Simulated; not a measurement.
# Li started in the widest void in zincblende SnC, 65 atoms, charge +1, part 2 of 2

PAW.

### Step 4. Nudged elastic band for the jump

The input, in.yaml:

```yaml
crystal:
  lattice:
    - [10.067962, 0.000000, 0.000000]
    - [0.000000, 10.067962, 0.000000]
    - [0.000000, 0.000000, 10.067962]
  atoms:
    - { symbol: Sn, position: [0.000237, 0.000209, 0.000607] }
    - { symbol: Sn, position: [0.000113, 0.000086, 0.499763] }
    - { symbol: Sn, position: [0.000324, 0.500161, 0.001686] }
    - { symbol: Sn, position: [0.000230, 0.500044, 0.498731] }
    - { symbol: Sn, position: [0.500184, 0.000299, 0.001684] }
    - { symbol: Sn, position: [0.500071, 0.000203, 0.498731] }
    - { symbol: Sn, position: [0.500325, 0.500299, 0.009385] }
    - { symbol: Sn, position: [0.500064, 0.500036, 0.491611] }
    - { symbol: Sn, position: [0.249913, 0.249887, 0.000407] }
    - { symbol: Sn, position: [0.250769, 0.250746, 0.500793] }
    - { symbol: Sn, position: [0.250928, 0.749454, 0.999499] }
    - { symbol: Sn, position: [0.249921, 0.750364, 0.499927] }
    - { symbol: Sn, position: [0.749478, 0.250906, 0.999500] }
    - { symbol: Sn, position: [0.750390, 0.249895, 0.499924] }
    - { symbol: Sn, position: [0.750631, 0.750607, 0.000643] }
    - { symbol: Sn, position: [0.749480, 0.749455, 0.500946] }
    - { symbol: Sn, position: [0.249749, 0.000085, 0.250125] }
    - { symbol: Sn, position: [0.248718, 0.000201, 0.750077] }
    - { symbol: Sn, position: [0.248714, 0.500037, 0.250246] }
    - { symbol: Sn, position: [0.241588, 0.500041, 0.750097] }
    - { symbol: Sn, position: [0.750594, 0.000213, 0.250249] }
    - { symbol: Sn, position: [0.751671, 0.000301, 0.750193] }
    - { symbol: Sn, position: [0.751671, 0.500168, 0.250339] }
    - { symbol: Sn, position: [0.759352, 0.500299, 0.750359] }
    - { symbol: Sn, position: [0.000111, 0.249723, 0.250125] }
    - { symbol: Sn, position: [0.000224, 0.248693, 0.750077] }
    - { symbol: Sn, position: [0.000234, 0.750571, 0.250250] }
    - { symbol: Sn, position: [0.000328, 0.751641, 0.750193] }
    - { symbol: Sn, position: [0.500057, 0.248692, 0.250245] }
    - { symbol: Sn, position: [0.500070, 0.241559, 0.750093] }
    - { symbol: Sn, position: [0.500193, 0.751645, 0.250339] }
    - { symbol: Sn, position: [0.500322, 0.759328, 0.750360] }
    - { symbol: C, position: [0.125162, 0.125138, 0.125107] }
    - { symbol: C, position: [0.125290, 0.125266, 0.624923] }
    - { symbol: C, position: [0.125549, 0.625331, 0.124886] }
    - { symbol: C, position: [0.123288, 0.626166, 0.623944] }
    - { symbol: C, position: [0.625353, 0.125527, 0.124885] }
    - { symbol: C, position: [0.626196, 0.123261, 0.623939] }
    - { symbol: C, position: [0.626565, 0.626542, 0.127192] }
    - { symbol: C, position: [0.622642, 0.622618, 0.627426] }
    - { symbol: C, position: [0.373890, 0.373867, 0.127032] }
    - { symbol: C, position: [0.377140, 0.377115, 0.627163] }
    - { symbol: C, position: [0.375020, 0.874785, 0.124826] }
    - { symbol: C, position: [0.373906, 0.876990, 0.623910] }
    - { symbol: C, position: [0.874811, 0.374996, 0.124825] }
    - { symbol: C, position: [0.877013, 0.373881, 0.623911] }
    - { symbol: C, position: [0.875248, 0.875225, 0.125255] }
    - { symbol: C, position: [0.874817, 0.874790, 0.625031] }
    - { symbol: C, position: [0.374900, 0.125267, 0.375311] }
    - { symbol: C, position: [0.373929, 0.123247, 0.876208] }
    - { symbol: C, position: [0.373941, 0.626162, 0.373288] }
    - { symbol: C, position: [0.377419, 0.622619, 0.872646] }
    - { symbol: C, position: [0.875094, 0.125145, 0.375176] }
    - { symbol: C, position: [0.874870, 0.125525, 0.875368] }
    - { symbol: C, position: [0.874878, 0.625333, 0.375562] }
    - { symbol: C, position: [0.877187, 0.626542, 0.876572] }
    - { symbol: C, position: [0.125291, 0.374876, 0.375312] }
    - { symbol: C, position: [0.123270, 0.373904, 0.876209] }
    - { symbol: C, position: [0.125173, 0.875071, 0.375179] }
    - { symbol: C, position: [0.125547, 0.874847, 0.875369] }
    - { symbol: C, position: [0.626188, 0.373917, 0.373288] }
    - { symbol: C, position: [0.622645, 0.377397, 0.872643] }
    - { symbol: C, position: [0.625361, 0.874853, 0.375559] }
    - { symbol: C, position: [0.626566, 0.877165, 0.876573] }
    - { symbol: Li, position: [0.501483, 0.501447, 0.751574] }
  symmetry: { detect: false }
kpoints:
  mp_grid: { grid: [1, 1, 1], shift: [0.25, 0.25, 0.25] }
hamiltonian:
  xc: pbesol
total_charge: 1
scf:
  occupations: { method: fermi_dirac, width: 0.01 }
neb:
  images: 5
  f_tol: 0.06
  max_iterations: 90
  relax_end_points: true
  final_atoms:
    - { symbol: Sn, position: [0.000237, 0.000209, 0.000607] }
    - { symbol: Sn, position: [0.000113, 0.000086, 0.499763] }
    - { symbol: Sn, position: [0.000324, 0.500161, 0.001686] }
    - { symbol: Sn, position: [0.000230, 0.500044, 0.498731] }
    - { symbol: Sn, position: [0.500184, 0.000299, 0.001684] }
    - { symbol: Sn, position: [0.500071, 0.000203, 0.498731] }
    - { symbol: Sn, position: [0.500325, 0.500299, 0.009385] }
    - { symbol: Sn, position: [0.500064, 0.500036, 0.491611] }
    - { symbol: Sn, position: [0.249913, 0.249887, 0.000407] }
    - { symbol: Sn, position: [0.250769, 0.250746, 0.500793] }
    - { symbol: Sn, position: [0.250928, 0.749454, 0.999499] }
    - { symbol: Sn, position: [0.249921, 0.750364, 0.499927] }
    - { symbol: Sn, position: [0.749478, 0.250906, 0.999500] }
    - { symbol: Sn, position: [0.750390, 0.249895, 0.499924] }
    - { symbol: Sn, position: [0.750631, 0.750607, 0.000643] }
    - { symbol: Sn, position: [0.749480, 0.749455, 0.500946] }
    - { symbol: Sn, position: [0.249749, 0.000085, 0.250125] }
    - { symbol: Sn, position: [0.248718, 0.000201, 0.750077] }
    - { symbol: Sn, position: [0.248714, 0.500037, 0.250246] }
    - { symbol: Sn, position: [0.241588, 0.500041, 0.750097] }
    - { symbol: Sn, position: [0.750594, 0.000213, 0.250249] }
    - { symbol: Sn, position: [0.751671, 0.000301, 0.750193] }
    - { symbol: Sn, position: [0.751671, 0.500168, 0.250339] }
    - { symbol: Sn, position: [0.759352, 0.500299, 0.750359] }
    - { symbol: Sn, position: [0.000111, 0.249723, 0.250125] }
    - { symbol: Sn, position: [0.000224, 0.248693, 0.750077] }
    - { symbol: Sn, position: [0.000234, 0.750571, 0.250250] }
    - { symbol: Sn, position: [0.000328, 0.751641, 0.750193] }
    - { symbol: Sn, position: [0.500057, 0.248692, 0.250245] }
    - { symbol: Sn, position: [0.500070, 0.241559, 0.750093] }
    - { symbol: Sn, position: [0.500193, 0.751645, 0.250339] }
    - { symbol: Sn, position: [0.500322, 0.759328, 0.750360] }
    - { symbol: C, position: [0.125162, 0.125138, 0.125107] }
    - { symbol: C, position: [0.125290, 0.125266, 0.624923] }
    - { symbol: C, position: [0.125549, 0.625331, 0.124886] }
    - { symbol: C, position: [0.123288, 0.626166, 0.623944] }
    - { symbol: C, position: [0.625353, 0.125527, 0.124885] }
    - { symbol: C, position: [0.626196, 0.123261, 0.623939] }
    - { symbol: C, position: [0.626565, 0.626542, 0.127192] }
    - { symbol: C, position: [0.622642, 0.622618, 0.627426] }
    - { symbol: C, position: [0.373890, 0.373867, 0.127032] }
    - { symbol: C, position: [0.377140, 0.377115, 0.627163] }
    - { symbol: C, position: [0.375020, 0.874785, 0.124826] }
    - { symbol: C, position: [0.373906, 0.876990, 0.623910] }
    - { symbol: C, position: [0.874811, 0.374996, 0.124825] }
    - { symbol: C, position: [0.877013, 0.373881, 0.623911] }
    - { symbol: C, position: [0.875248, 0.875225, 0.125255] }
    - { symbol: C, position: [0.874817, 0.874790, 0.625031] }
    - { symbol: C, position: [0.374900, 0.125267, 0.375311] }
    - { symbol: C, position: [0.373929, 0.123247, 0.876208] }
    - { symbol: C, position: [0.373941, 0.626162, 0.373288] }
    - { symbol: C, position: [0.377419, 0.622619, 0.872646] }
    - { symbol: C, position: [0.875094, 0.125145, 0.375176] }
    - { symbol: C, position: [0.874870, 0.125525, 0.875368] }
    - { symbol: C, position: [0.874878, 0.625333, 0.375562] }
    - { symbol: C, position: [0.877187, 0.626542, 0.876572] }
    - { symbol: C, position: [0.125291, 0.374876, 0.375312] }
    - { symbol: C, position: [0.123270, 0.373904, 0.876209] }
    - { symbol: C, position: [0.125173, 0.875071, 0.375179] }
    - { symbol: C, position: [0.125547, 0.874847, 0.875369] }
    - { symbol: C, position: [0.626188, 0.373917, 0.373288] }
    - { symbol: C, position: [0.622645, 0.377397, 0.872643] }
    - { symbol: C, position: [0.625361, 0.874853, 0.375559] }
    - { symbol: C, position: [0.626566, 0.877165, 0.876573] }
    - { symbol: Li, position: [0.626483, 0.376447, 0.626574] }
```

On the command line:

```sh
$ dft run in.yaml --threads 8 --pin off --max-ram 118750MiB --runs-dir r --events-out ev --progress --plain --backend cuda --devices 0,
```

The log of this run was not kept. Its report gave:

```csv
item,value
plane waves,20005
k points,1
bands,354
electrons,578
SCF iterations of the last step,6
free energy (eV),-198450.3041
E at zero smearing (eV),-198450.3041
Fermi energy (eV),11.773
largest force (eV/Å),0.021 on atom 24
```

Wall time 70 s (1 × NVIDIA GB300 Max-Q with 8 threads of Arm Neoverse-V2, shared host); peak host memory 2.7 GiB.

Images of the final band:

```csv
image,path (Å),energy (eV),Li65: x,y,z (Å)
0,0.00,0.000,5.049,5.048,7.567
1,0.43,0.270,5.256,4.832,7.349
2,0.86,0.868,5.490,4.595,7.112
3,1.28,1.395,5.732,4.353,6.870
4,1.71,1.562,5.976,4.110,6.628
5,2.03,1.521,6.149,3.938,6.456
6,2.34,1.482,6.302,3.785,6.303
```

At the highest image the nearest atoms to Li65 are C40 at 2.17 Å, C62 at 2.17 Å, C42 at 2.19 Å, Sn24 at 2.28 Å, Sn30 at 2.29 Å.

The barrier read from these images is 1.56 eV, at the single k point (¼, ¼, ¼) in a cell of 65 atoms; the order of the top was left open.

### Step 5. Single point with HSE06

The input, in.yaml:

```yaml
crystal:
  lattice:
    - [10.067962, 0.000000, 0.000000]
    - [0.000000, 10.067962, 0.000000]
    - [0.000000, 0.000000, 10.067962]
  atoms:
    - { symbol: Sn, position: [0.999695, 0.000815, 0.001041] }
    - { symbol: Sn, position: [0.999106, 0.001126, 0.500617] }
    - { symbol: Sn, position: [0.003453, 0.499843, 0.002891] }
    - { symbol: Sn, position: [0.001055, 0.500565, 0.499528] }
    - { symbol: Sn, position: [0.500364, 0.997213, 0.002614] }
    - { symbol: Sn, position: [0.499735, 0.999218, 0.499474] }
    - { symbol: Sn, position: [0.500902, 0.499563, 0.998219] }
    - { symbol: Sn, position: [0.490696, 0.509369, 0.482959] }
    - { symbol: Sn, position: [0.247203, 0.250256, 0.003139] }
    - { symbol: Sn, position: [0.251841, 0.250229, 0.500269] }
    - { symbol: Sn, position: [0.250467, 0.750056, 0.000096] }
    - { symbol: Sn, position: [0.247203, 0.753098, 0.500297] }
    - { symbol: Sn, position: [0.750079, 0.250209, 0.998423] }
    - { symbol: Sn, position: [0.750025, 0.250260, 0.500300] }
    - { symbol: Sn, position: [0.750012, 0.753436, 0.003477] }
    - { symbol: Sn, position: [0.750079, 0.748383, 0.500249] }
    - { symbol: Sn, position: [0.249281, 0.000702, 0.250742] }
    - { symbol: Sn, position: [0.247811, 0.997153, 0.749633] }
    - { symbol: Sn, position: [0.247812, 0.499592, 0.247194] }
    - { symbol: Sn, position: [0.252099, 0.499606, 0.749646] }
    - { symbol: Sn, position: [0.749681, 0.001145, 0.251185] }
    - { symbol: Sn, position: [0.750803, 0.999246, 0.750634] }
    - { symbol: Sn, position: [0.750803, 0.500593, 0.249286] }
    - { symbol: Sn, position: [0.768287, 0.510244, 0.760283] }
    - { symbol: Sn, position: [0.999106, 0.250576, 0.251166] }
    - { symbol: Sn, position: [0.001055, 0.249488, 0.750606] }
    - { symbol: Sn, position: [0.999695, 0.751001, 0.250856] }
    - { symbol: Sn, position: [0.003453, 0.752851, 0.749884] }
    - { symbol: Sn, position: [0.499735, 0.249434, 0.249258] }
    - { symbol: Sn, position: [0.490693, 0.232917, 0.759410] }
    - { symbol: Sn, position: [0.500363, 0.752573, 0.247254] }
    - { symbol: Sn, position: [0.500902, 0.748179, 0.749604] }
    - { symbol: C, position: [0.123265, 0.125288, 0.127046] }
    - { symbol: C, position: [0.125947, 0.125304, 0.625080] }
    - { symbol: C, position: [0.125050, 0.626773, 0.125660] }
    - { symbol: C, position: [0.125949, 0.624680, 0.625309] }
    - { symbol: C, position: [0.625175, 0.125377, 0.124290] }
    - { symbol: C, position: [0.623559, 0.124430, 0.626548] }
    - { symbol: C, position: [0.624943, 0.624756, 0.124359] }
    - { symbol: C, position: [0.625303, 0.618662, 0.624728] }
    - { symbol: C, position: [0.375631, 0.375244, 0.124246] }
    - { symbol: C, position: [0.381174, 0.374952, 0.624992] }
    - { symbol: C, position: [0.373559, 0.875459, 0.125500] }
    - { symbol: C, position: [0.375631, 0.874206, 0.625285] }
    - { symbol: C, position: [0.874880, 0.375038, 0.124216] }
    - { symbol: C, position: [0.875639, 0.376671, 0.626711] }
    - { symbol: C, position: [0.875228, 0.877121, 0.127162] }
    - { symbol: C, position: [0.874879, 0.874176, 0.625078] }
    - { symbol: C, position: [0.375435, 0.124795, 0.374835] }
    - { symbol: C, position: [0.367740, 0.117904, 0.882252] }
    - { symbol: C, position: [0.367741, 0.632210, 0.367946] }
    - { symbol: C, position: [0.375170, 0.625139, 0.875179] }
    - { symbol: C, position: [0.873613, 0.126545, 0.376586] }
    - { symbol: C, position: [0.875430, 0.124783, 0.874772] }
    - { symbol: C, position: [0.875430, 0.624731, 0.374823] }
    - { symbol: C, position: [0.883036, 0.633186, 0.883227] }
    - { symbol: C, position: [0.125947, 0.375039, 0.375344] }
    - { symbol: C, position: [0.125949, 0.375268, 0.874721] }
    - { symbol: C, position: [0.123265, 0.877006, 0.375329] }
    - { symbol: C, position: [0.125050, 0.875619, 0.876814] }
    - { symbol: C, position: [0.623560, 0.376507, 0.374469] }
    - { symbol: C, position: [0.625303, 0.374687, 0.868702] }
    - { symbol: C, position: [0.625175, 0.874250, 0.375417] }
    - { symbol: C, position: [0.624943, 0.874319, 0.874796] }
    - { symbol: Li, position: [0.593525, 0.408263, 0.658308] }
  symmetry: { detect: false }
kpoints:
  mp_grid: { grid: [1, 1, 1], shift: [0.25, 0.25, 0.25] }
hamiltonian:
  xc: hse06
total_charge: 1
scf:
  occupations: { method: fermi_dirac, width: 0.01 }
output:
  forces: true
  eigenvalues: true
  populations: true
  charged_corrections: { epsilon: 9 }
  eigenstates: { kpoints: [[0.25, 0.25, 0.25]], e_range: [-6.0, 6.0], localisation: true }
```

On the command line:

```sh
$ dft run in.yaml --threads 8 --pin off --max-ram 118750MiB --runs-dir r --events-out ev --progress --plain --backend cuda --devices 0,
```

Only the run's report was kept, not its log:

```csv
item,value
plane waves,20005
k points,1
bands,354
electrons,578
SCF iterations,20
outer exchange loops,2
free energy (eV),-201101.1118
E at zero smearing (eV),-201101.1118
Fermi energy (eV),11.824
largest force (eV/Å),0.097 on atom 56
monopole term (eV),0.225
```

Wall time 30 s (1 × NVIDIA GB300 Max-Q with 8 threads of Arm Neoverse-V2, shared host); peak host memory 3.9 GiB.

Top filled level 10.406 eV, lowest empty level 13.239 eV: 2.83 eV apart at the single k point (¼, ¼, ¼).

Frontier states and how far they spread:

```csv
level (eV),spin,filling,atoms sharing it,main element,its share,largest atom
-0.56,both,2.00,41.8,C,0.79,–
-0.53,both,2.00,40.8,C,0.80,–
-0.01,both,2.00,44.8,C,0.83,–
0.00,both,2.00,44.5,C,0.83,–
2.83,both,0.00,55.6,Sn,0.58,–
2.86,both,0.00,58.8,Sn,0.60,–
2.89,both,0.00,55.6,C,0.52,–
2.91,both,0.00,56.9,Sn,0.53,–
```

### Step 6. Results

This closing draws on all 2 parts.

| level | time | top filled to lowest empty (eV) |
| --- | --- | --- |
| PBEsol, relaxation | 7.5 s (GPU) | 2.01 |
| HSE06 | 29 s (GPU) | 2.89 |
| HSE06, at the band's top | 30 s (GPU) | 2.83 |

| quantity | value |
| --- | --- |
| relaxation | 6 recorded steps, 0.93 eV gained |
| largest shift | 0.11 Å (Sn7) |
| barrier forwards, backwards | 1.56, 0.08 eV |
| jump | Li by 2.18 Å |
| band iterations | 4 |
| top less start by HSE06 | 1.68 eV |

**What this shows.** Relaxation gains 0.93 eV, with shifts up to 0.11 Å (Sn7). The PBEsol barrier is 1.56 eV forwards and 0.08 eV back, about 60 times kT at 300 K, without charge corrections. The cell's size and k points aren't converged for it. The program's check left the order of the top open. On the same two geometries HSE06 gives 1.68 eV. At the same k points, PBEsol gives a spacing 0.88 eV smaller than the 2.89 eV of HSE06. In a defect cell this spacing can involve defect levels, so it need not be the gap. Spin–orbit coupling is left out, which matters for the band edges of the heavier elements here.
